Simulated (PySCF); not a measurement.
**CaH (SMILES [CaH]): U-r2SCAN/def2-TZVPP**

Aim: the energy change on altering one bond length of CaH at U-r2SCAN/def2-TZVPP, from 2 runs. Input form: a Python script.

The results are computed with PySCF 2.14.0.

2 further runs of the same task are left out: 2 set aside as unsound or not needed. Runs told in other sessions of the task aren't counted.

### 1 The molecule

The species is CaH (2 atoms), meant as a doublet with charge 0. As SMILES, `[CaH]`. The shape comes from GFN2-xTB, which is rough for such elements, and wasn't checked as a minimum.

Bond lengths: Ca1–H2 2.030 Å.

### 2 The energy at U-r2SCAN/def2-TZVPP

input.py

```python
from pyscf import gto, dft

molecule = gto.M(
    atom='Ca 0.000000 0.000000 0.000000; H 0.000000 0.000000 2.029880',
    spin=1,
    basis='def2-tzvpp',
    max_memory=1860,
    verbose=3,
)

myscf = dft.UKS(molecule)
myscf.xc = 'r2scan'
myscf.conv_tol = 1e-10
myscf.grids.level = 5
myscf.kernel()
if not myscf.converged:
    myscf = myscf.newton().run(myscf.mo_coeff, myscf.mo_occ)

e_final = myscf.e_tot
print('E(%s) = %.9f' % ('R2SCAN', e_final))
```

Run with:

```bash
OMP_NUM_THREADS=1 python input.py
```

The log of the run:

```text
WARN: HOMO -0.11896626000998 >= LUMO -0.118966260009976

converged SCF energy = -678.085474838478  <S^2> = 0.75203247  2S+1 = 2.0020314
E(R2SCAN) = -678.085474838
```

Wall time 7.2 s (1 thread of Arm Neoverse V2, shared host); peak memory 0.29 GiB.

### 3 The distorted shape, same level

calc.py

```python
from pyscf import gto, dft

mol = gto.M(
    atom='''
Ca       0.000000       0.000000      -1.014920
H        0.000000       0.000000       2.029880
''',
    charge=0,
    spin=1,
    max_memory=1860,
    basis='def2-tzvpp',
    verbose=3,
)

mf = dft.UKS(mol)
mf.xc = 'r2scan'
mf.grids.level = 5
mf.conv_tol = 1e-10
mf.kernel()
if not mf.converged:
    mf = mf.newton().run(mf.mo_coeff, mf.mo_occ)

etot = mf.e_tot
print(f'total energy: {etot:.8f} hartree')
```

Run with:

```bash
OMP_NUM_THREADS=1 python calc.py
```

The log of the run:

```text
WARN: HOMO -0.127789093356812 >= LUMO -0.127789093356811

converged SCF energy = -678.039978130544  <S^2> = 0.81337688  2S+1 = 2.0624033
total energy: -678.03997813 hartree
```

Wall time 9 s (1 thread of Arm Neoverse V2, shared host); peak memory 0.29 GiB.

### 4 Summary of results

At U-r2SCAN/def2-TZVPP:

| quantity | value |
| --- | --- |
| first shape: total energy | -678.08547 Eh |
| first shape: dipole moment | 2.68 D |
| first shape: HOMO energy (highest over α and β) | -3.57 eV |
| first shape: LUMO energy (lowest over α and β) | -2.09 eV |
| first shape: ⟨S²⟩ | 0.752 |
| distorted shape: total energy | -678.03998 Eh |
| distorted shape: dipole moment | 4.58 D |
| distorted shape: HOMO energy (highest over α and β) | -4.25 eV |
| distorted shape: LUMO energy (lowest over α and β) | -2.72 eV |
| distorted shape: ⟨S²⟩ | 0.813 |
| energy change with the Ca1–H2 bond stretched from 2.030 to 3.045 Å | 1.238 eV |

**Reading.** With the Ca1–H2 bond stretched from 2.030 to 3.045 Å the energy rises by 1.24 eV (119 kJ/mol). The first shape isn't relaxed at this level, so the change isn't measured from a minimum.
